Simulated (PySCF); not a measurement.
# CH5ClSSi: core binding energies at several levels of theory, part 3 of 4

PySCF 2.14.0. Atoms count from 0. The steps go on from the part before.

### Step 8. Core holes by ΔSCF: SCAN, X2C

What the job is given:

```
{"job": {"kind": "xps", "basis": "pcX-1"}, "charge": 0, "multiplicity": 1}
C     -1.476832     0.172529    -0.287227
S     -0.064887     0.988790    -1.104824
Si     1.489795     0.103746     0.051003
Cl     3.272841     0.852527    -0.663202
H     -1.443691    -0.918814    -0.414640
H     -1.527881     0.423845     0.782141
H     -2.381974     0.553771    -0.778431
H      1.498071    -1.380629    -0.091494
H      1.360130     0.454327     1.494893
```

Method: delta-SCF UKS SCAN, pcX-1 on the ionised atom, pcseg-1 elsewhere, spin-free X2C.

The log of the run:

```text
ground state, core basis on atom 0 (C), 103 functions
  cycle   1  E = -1191.81211343  |g| = 3.36e-01
  cycle   2  E = -1191.78638030  |g| = 4.40e-01
  cycle   3  E = -1191.84644819  |g| = 5.37e-02
  cycle   4  E = -1191.84737892  |g| = 1.68e-02
  cycle   5  E = -1191.84747134  |g| = 4.29e-03
  cycle   6  E = -1191.84747754  |g| = 1.72e-03
  cycle   7  E = -1191.84747838  |g| = 3.80e-04
  E(ground) = -1191.89841336 Eh
hole in C 1s of atom 0
  cycle   1  E = -1180.55626378  |g| = 1.50e+00
  cycle   2  E = -1179.02225766  |g| = 2.14e+00
  cycle   3  E = -1180.95779286  |g| = 4.98e-01
  cycle   4  E = -1181.08084813  |g| = 2.53e-01
  cycle   5  E = -1181.12085136  |g| = 7.80e-02
  cycle   6  E = -1181.12374362  |g| = 2.14e-02
  cycle   7  E = -1181.12405581  |g| = 5.03e-03
  cycle   8  E = -1181.12407631  |g| = 2.39e-03
  cycle   9  E = -1181.12408196  |g| = 1.17e-03
  cycle  10  E = -1181.12408162  |g| = 3.98e-04
  E(ion) = -1181.17524357 Eh   <S^2> = 0.7723   hole on atom = 1.000   binding energy = 291.792 eV
ground state, core basis on atom 1 (S), 115 functions
  cycle   1  E = -1191.99255987  |g| = 2.63e-01
  cycle   2  E = -1191.99203915  |g| = 6.43e-02
  cycle   3  E = -1191.99108218  |g| = 8.74e-02
  cycle   4  E = -1191.99319978  |g| = 4.65e-03
  cycle   5  E = -1191.99320254  |g| = 2.47e-03
  cycle   6  E = -1191.99320530  |g| = 3.29e-04
  E(ground) = -1192.02894539 Eh
hole in S 1s of atom 1
  cycle   1  E = -1099.75224140  |g| = 5.08e+00
  cycle   2  E = -1100.05456205  |g| = 2.16e+00
  cycle   3  E = -1100.50189435  |g| = 9.37e-01
  cycle   4  E = -1100.92081494  |g| = 3.08e-01
  cycle   5  E = -1100.96544000  |g| = 9.56e-02
  cycle   6  E = -1100.97002450  |g| = 2.82e-02
  cycle   7  E = -1100.97040505  |g| = 5.95e-03
  cycle   8  E = -1100.97042200  |g| = 3.30e-03
  cycle   9  E = -1100.97042950  |g| = 8.89e-04
  cycle  10  E = -1100.97042978  |g| = 1.65e-04
  E(ion) = -1100.99774097 Eh   <S^2> = 0.7514   hole on atom = 1.000   binding energy = 2477.085 eV
hole in S 2p of atom 1
  cycle   1  E = -1185.30989707  |g| = 1.52e+00
  cycle   2  E = -1185.21929688  |g| = 1.26e+00
  cycle   3  E = -1185.70214598  |g| = 2.88e-01
  cycle   4  E = -1185.74597431  |g| = 1.07e-01
  cycle   5  E = -1185.75147959  |g| = 4.51e-02
  cycle   6  E = -1185.75263291  |g| = 8.81e-03
  cycle   7  E = -1185.75267528  |g| = 2.88e-03
  cycle   8  E = -1185.75268047  |g| = 9.38e-04
  cycle   9  E = -1185.75268172  |g| = 5.49e-04
  cycle  10  E = -1185.75268064  |g| = 2.07e-04
  E(ion) = -1185.79558659 Eh   <S^2> = 0.7530   hole on atom = 1.001   binding energy = 169.618 eV
  2p3/2 = 169.404 eV   2p1/2 = 170.652 eV
ground state, core basis on atom 2 (Si), 115 functions
  cycle   1  E = -1191.94319823  |g| = 1.83e-01
  cycle   2  E = -1191.94300145  |g| = 4.74e-02
  cycle   3  E = -1191.94274938  |g| = 4.95e-02
  cycle   4  E = -1191.94355427  |g| = 7.86e-03
  cycle   5  E = -1191.94356635  |g| = 1.45e-03
  cycle   6  E = -1191.94356571  |g| = 1.96e-04
  E(ground) = -1191.95319397 Eh
hole in Si 1s of atom 2
  cycle   1  E = -1122.95600527  |g| = 4.35e+00
  cycle   2  E = -1122.60752277  |g| = 2.32e+00
  cycle   3  E = -1123.13404198  |g| = 1.11e+00
  cycle   4  E = -1123.92790069  |g| = 3.70e-01
  cycle   5  E = -1124.01513740  |g| = 7.54e-02
  cycle   6  E = -1124.01765428  |g| = 3.98e-02
  cycle   7  E = -1124.01872261  |g| = 1.13e-02
  cycle   8  E = -1124.01880531  |g| = 2.92e-03
  cycle   9  E = -1124.01881183  |g| = 9.12e-04
  cycle  10  E = -1124.01881097  |g| = 3.69e-04
  E(ion) = -1124.03564787 Eh   <S^2> = 0.7526   hole on atom = 1.000   binding energy = 1848.131 eV
hole in Si 2p of atom 2
  cycle   1  E = -1187.61387782  |g| = 1.23e+00
  cycle   2  E = -1187.13653535  |g| = 1.35e+00
  cycle   3  E = -1187.79870947  |g| = 4.51e-01
  cycle   4  E = -1187.93458803  |g| = 1.09e-01
  cycle   5  E = -1187.94162004  |g| = 3.70e-02
  cycle   6  E = -1187.94247255  |g| = 1.15e-02
  cycle   7  E = -1187.94255791  |g| = 3.02e-03
  cycle   8  E = -1187.94256241  |g| = 7.88e-04
  cycle   9  E = -1187.94256349  |g| = 2.79e-04
  E(ion) = -1187.96195724 Eh   <S^2> = 0.7519   hole on atom = 1.003   binding energy = 108.607 eV
  2p3/2 = 108.332 eV   2p1/2 = 108.958 eV
ground state, core basis on atom 3 (Cl), 115 functions
  cycle   1  E = -1192.02796239  |g| = 3.14e-01
  cycle   2  E = -1192.02767919  |g| = 5.63e-02
  cycle   3  E = -1192.02698770  |g| = 7.39e-02
  cycle   4  E = -1192.02866393  |g| = 5.86e-03
  cycle   5  E = -1192.02866823  |g| = 1.85e-03
  cycle   6  E = -1192.02867058  |g| = 3.58e-04
  E(ground) = -1192.06422861 Eh
hole in Cl 1s of atom 3
  cycle   1  E = -1086.82308761  |g| = 5.47e+00
  cycle   2  E = -1086.44084133  |g| = 2.26e+00
  cycle   3  E = -1083.82522591  |g| = 1.95e+00
  cycle   4  E = -1087.97966815  |g| = 3.83e-01
  cycle   5  E = -1088.02150088  |g| = 2.81e-01
  cycle   6  E = -1088.06261826  |g| = 7.38e-02
  cycle   7  E = -1088.06548501  |g| = 2.60e-02
  cycle   8  E = -1088.06590983  |g| = 3.76e-03
  cycle   9  E = -1088.06591523  |g| = 1.83e-03
  cycle  10  E = -1088.06591764  |g| = 6.18e-04
  cycle  11  E = -1088.06591824  |g| = 1.41e-04
  E(ion) = -1088.11030555 Eh   <S^2> = 0.7521   hole on atom = 1.000   binding energy = 2828.730 eV
hole in Cl 2p of atom 3
  cycle   1  E = -1183.95705174  |g| = 1.70e+00
  cycle   2  E = -1184.07355829  |g| = 1.14e+00
  cycle   3  E = -1184.39178606  |g| = 2.00e-01
  cycle   4  E = -1184.40405751  |g| = 1.44e-01
  cycle   5  E = -1184.41730324  |g| = 2.48e-02
  cycle   6  E = -1184.41765882  |g| = 5.44e-03
  cycle   7  E = -1184.41767855  |g| = 1.85e-03
  cycle   8  E = -1184.41768125  |g| = 5.28e-04
  cycle   9  E = -1184.41768086  |g| = 2.13e-04
  E(ion) = -1184.46349378 Eh   <S^2> = 0.7517   hole on atom = 1.001   binding energy = 206.827 eV
  2p3/2 = 206.225 eV   2p1/2 = 207.867 eV
```

It took 19 s on 1 thread of Arm Neoverse V2, shared host; peak memory 0.53 GiB.

The holes in one table. −ε is the ground-state orbital energy:

| hole | stands for | environment | ΔSCF (eV; 2p as the shell's mean) | −ε (eV) | ⟨S²⟩ |
| --- | --- | --- | --- | --- | --- |
| C1s on C0 | C0 | methyl carbon bonded to S | 291.79 | 274.9 | 0.772 |
| S1s on S1 | S1 | sulfur bonded to C, Si | 2477.09 | 2415.0 | 0.751 |
| S2p on S1 | S1 | sulfur bonded to C, Si | 169.82 | 158.2 | 0.753 |
| Si1s on Si2 | Si2 | silicon bonded to Cl, S, 2 H | 1848.13 | 1795.1 | 0.753 |
| Si2p on Si2 | Si2 | silicon bonded to Cl, S, 2 H | 108.54 | 97.8 | 0.752 |
| Cl1s on Cl3 | Cl3 | chlorine bonded to Si | 2828.73 | 2763.8 | 0.752 |
| Cl2p on Cl3 | Cl3 | chlorine bonded to Si | 206.77 | 193.6 | 0.752 |

With the spin-orbit splitting: S1 2p3/2 169.40, 2p1/2 170.65 eV; Si2 2p3/2 108.33, 2p1/2 108.96 eV; Cl3 2p3/2 206.22, 2p1/2 207.87 eV. The table gives each 2p level as the mean over the whole 2p shell (two parts 2p3/2, one part 2p1/2), which differs a little from the single hole in the log.

### Step 9. X-ray photoelectron lines: SCAN, X2C

Same as in step 8 but for these lines:

```diff
@@ -1,2 +1,2 @@
-{"job": {"kind": "xps", "basis": "pcX-1"}, "charge": 0, "multiplicity": 1}
+{"job": {"kind": "xps", "basis": "def2-TZVP"}, "charge": 0, "multiplicity": 1}
 C     -1.476832     0.172529    -0.287227
```

Level: delta-SCF UKS SCAN, def2-TZVP on the ionised atom, pcseg-1 elsewhere, spin-free X2C.

The log of the run:

```text
ground state, core basis on atom 0 (C), 110 functions
  cycle   1  E = -1191.82995339  |g| = 3.42e-01
  cycle   2  E = -1191.80169147  |g| = 4.57e-01
  cycle   3  E = -1191.86567396  |g| = 5.61e-02
  cycle   4  E = -1191.86670506  |g| = 1.72e-02
  cycle   5  E = -1191.86679789  |g| = 5.07e-03
  cycle   6  E = -1191.86680705  |g| = 2.00e-03
  cycle   7  E = -1191.86680726  |g| = 3.98e-04
  E(ground) = -1191.91832983 Eh
hole in C 1s of atom 0
  cycle   1  E = -1180.57391822  |g| = 1.46e+00
  cycle   2  E = -1179.02192893  |g| = 2.02e+00
  cycle   3  E = -1180.93551036  |g| = 5.34e-01
  cycle   4  E = -1181.09373640  |g| = 2.32e-01
  cycle   5  E = -1181.12567872  |g| = 8.07e-02
  cycle   6  E = -1181.12884564  |g| = 2.08e-02
  cycle   7  E = -1181.12914604  |g| = 4.75e-03
  cycle   8  E = -1181.12917015  |g| = 2.43e-03
  cycle   9  E = -1181.12917266  |g| = 1.26e-03
  cycle  10  E = -1181.12917266  |g| = 5.15e-04
  cycle  11  E = -1181.12917411  |g| = 1.50e-04
  E(ion) = -1181.18041854 Eh   <S^2> = 0.7713   hole on atom = 1.000   binding energy = 292.193 eV
ground state, core basis on atom 1 (S), 112 functions
  cycle   1  E = -1191.88449585  |g| = 4.99e-02
  cycle   2  E = -1191.88369592  |g| = 6.89e-02
  cycle   3  E = -1191.88516807  |g| = 8.23e-03
  cycle   4  E = -1191.88517675  |g| = 2.72e-03
  cycle   5  E = -1191.88517954  |g| = 7.47e-04
  cycle   6  E = -1191.88517831  |g| = 2.83e-04
  E(ground) = -1191.92368116 Eh
hole in S 1s of atom 1
  cycle   1  E = -1099.62449912  |g| = 3.45e+00
  cycle   2  E = -1097.77173430  |g| = 2.29e+00
  cycle   3  E = -1095.49588351  |g| = 2.32e+00
  cycle   4  E = -1100.59432929  |g| = 3.97e-01
  cycle   5  E = -1100.62037344  |g| = 3.75e-01
  cycle   6  E = -1100.70738076  |g| = 5.04e-02
  cycle   7  E = -1100.70913735  |g| = 1.78e-02
  cycle   8  E = -1100.70929950  |g| = 5.73e-03
  cycle   9  E = -1100.70932044  |g| = 1.00e-03
  cycle  10  E = -1100.70932052  |g| = 2.85e-04
  E(ion) = -1100.74098965 Eh   <S^2> = 0.7514   hole on atom = 1.000   binding energy = 2481.207 eV
hole in S 2p of atom 1
  cycle   1  E = -1185.19577142  |g| = 1.46e+00
  cycle   2  E = -1183.12659985  |g| = 1.80e+00
  cycle   3  E = -1185.13790883  |g| = 8.14e-01
  cycle   4  E = -1185.60796248  |g| = 1.81e-01
  cycle   5  E = -1185.61402312  |g| = 1.75e-01
  cycle   6  E = -1185.63181050  |g| = 1.57e-02
  cycle   7  E = -1185.63192215  |g| = 9.13e-03
  cycle   8  E = -1185.63197994  |g| = 2.45e-03
  cycle   9  E = -1185.63198445  |g| = 1.06e-03
  cycle  10  E = -1185.63198576  |g| = 3.69e-04
  E(ion) = -1185.67790899 Eh   <S^2> = 0.7533   hole on atom = 1.001   binding energy = 169.956 eV
  2p3/2 = 169.728 eV   2p1/2 = 170.952 eV
ground state, core basis on atom 2 (Si), 112 functions
  cycle   1  E = -1191.89849022  |g| = 5.73e-02
  cycle   2  E = -1191.89794446  |g| = 6.52e-02
  cycle   3  E = -1191.89902940  |g| = 1.30e-02
  cycle   4  E = -1191.89908069  |g| = 2.40e-03
  cycle   5  E = -1191.89908441  |g| = 7.81e-04
  cycle   6  E = -1191.89908486  |g| = 2.29e-04
  E(ground) = -1191.90971561 Eh
hole in Si 1s of atom 2
  cycle   1  E = -1122.89620353  |g| = 2.95e+00
  cycle   2  E = -1122.32197921  |g| = 2.05e+00
  cycle   3  E = -1123.02470037  |g| = 1.04e+00
  cycle   4  E = -1123.79894694  |g| = 2.43e-01
  cycle   5  E = -1123.83582889  |g| = 5.48e-02
  cycle   6  E = -1123.83745290  |g| = 2.35e-02
  cycle   7  E = -1123.83780286  |g| = 8.94e-03
  cycle   8  E = -1123.83785568  |g| = 1.72e-03
  cycle   9  E = -1123.83785833  |g| = 8.03e-04
  cycle  10  E = -1123.83785805  |g| = 3.34e-04
  E(ion) = -1123.85543172 Eh   <S^2> = 0.7525   hole on atom = 1.000   binding energy = 1851.851 eV
hole in Si 2p of atom 2
  cycle   1  E = -1187.57370078  |g| = 1.19e+00
  cycle   2  E = -1186.96026054  |g| = 1.39e+00
  cycle   3  E = -1187.71787685  |g| = 5.06e-01
  cycle   4  E = -1187.89002520  |g| = 1.10e-01
  cycle   5  E = -1187.89701044  |g| = 3.85e-02
  cycle   6  E = -1187.89790461  |g| = 1.28e-02
  cycle   7  E = -1187.89801353  |g| = 2.37e-03
  cycle   8  E = -1187.89801896  |g| = 8.30e-04
  cycle   9  E = -1187.89801840  |g| = 2.71e-04
  E(ion) = -1187.91945955 Eh   <S^2> = 0.7518   hole on atom = 1.003   binding energy = 108.580 eV
  2p3/2 = 108.316 eV   2p1/2 = 108.931 eV
ground state, core basis on atom 3 (Cl), 112 functions
  cycle   1  E = -1191.87708164  |g| = 4.37e-02
  cycle   2  E = -1191.87694642  |g| = 4.01e-02
  cycle   3  E = -1191.87737259  |g| = 1.16e-02
  cycle   4  E = -1191.87740811  |g| = 2.71e-03
  cycle   5  E = -1191.87741029  |g| = 2.31e-04
  E(ground) = -1191.91210226 Eh
hole in Cl 1s of atom 3
  cycle   1  E = -1086.66353134  |g| = 3.72e+00
  cycle   2  E = -1085.78367193  |g| = 2.03e+00
  cycle   3  E = -1083.11492163  |g| = 2.06e+00
  cycle   4  E = -1087.70428414  |g| = 2.95e-01
  cycle   5  E = -1087.71106516  |g| = 2.94e-01
  cycle   6  E = -1087.75788531  |g| = 4.76e-02
  cycle   7  E = -1087.75913638  |g| = 1.94e-02
  cycle   8  E = -1087.75937348  |g| = 6.34e-03
  cycle   9  E = -1087.75939287  |g| = 2.29e-03
  cycle  10  E = -1087.75939667  |g| = 6.46e-04
  cycle  11  E = -1087.75939574  |g| = 8.57e-05
  E(ion) = -1087.80592553 Eh   <S^2> = 0.7519   hole on atom = 1.000   binding energy = 2832.873 eV
hole in Cl 2p of atom 3
  cycle   1  E = -1183.79771014  |g| = 1.62e+00
  cycle   2  E = -1182.48928679  |g| = 1.58e+00
  cycle   3  E = -1183.87565566  |g| = 6.96e-01
  cycle   4  E = -1184.23682055  |g| = 1.32e-01
  cycle   5  E = -1184.24514601  |g| = 8.29e-02
  cycle   6  E = -1184.24936867  |g| = 1.93e-02
  cycle   7  E = -1184.24962012  |g| = 6.48e-03
  cycle   8  E = -1184.24964396  |g| = 1.32e-03
  cycle   9  E = -1184.24964388  |g| = 6.79e-04
  cycle  10  E = -1184.24964546  |g| = 1.94e-04
  E(ion) = -1184.29492736 Eh   <S^2> = 0.7515   hole on atom = 1.001   binding energy = 207.274 eV
  2p3/2 = 206.690 eV   2p1/2 = 208.311 eV
```

Wall time 22 s (1 thread of Arm Neoverse V2, shared host); peak memory 0.53 GiB.

Binding energies by hole, beside the orbital energy of the ground state; the difference holds orbital relaxation and, for a density functional, its self-interaction error:

| hole | stands for | environment | ΔSCF (eV; 2p as the shell's mean) | −ε (eV) | ⟨S²⟩ |
| --- | --- | --- | --- | --- | --- |
| C1s on C0 | C0 | methyl carbon bonded to S | 292.19 | 274.9 | 0.771 |
| S1s on S1 | S1 | sulfur bonded to C, Si | 2481.21 | 2416.2 | 0.751 |
| S2p on S1 | S1 | sulfur bonded to C, Si | 170.14 | 158.4 | 0.753 |
| Si1s on Si2 | Si2 | silicon bonded to Cl, S, 2 H | 1851.85 | 1795.9 | 0.752 |
| Si2p on Si2 | Si2 | silicon bonded to Cl, S, 2 H | 108.52 | 97.7 | 0.752 |
| Cl1s on Cl3 | Cl3 | chlorine bonded to Si | 2832.87 | 2764.5 | 0.752 |
| Cl2p on Cl3 | Cl3 | chlorine bonded to Si | 207.23 | 193.8 | 0.752 |

With the spin-orbit splitting: S1 2p3/2 169.73, 2p1/2 170.95 eV; Si2 2p3/2 108.32, 2p1/2 108.93 eV; Cl3 2p3/2 206.69, 2p1/2 208.31 eV. The table gives each 2p level as the mean over the whole 2p shell (two parts 2p3/2, one part 2p1/2), which differs a little from the single hole in the log.

[end of part 3 of 4]
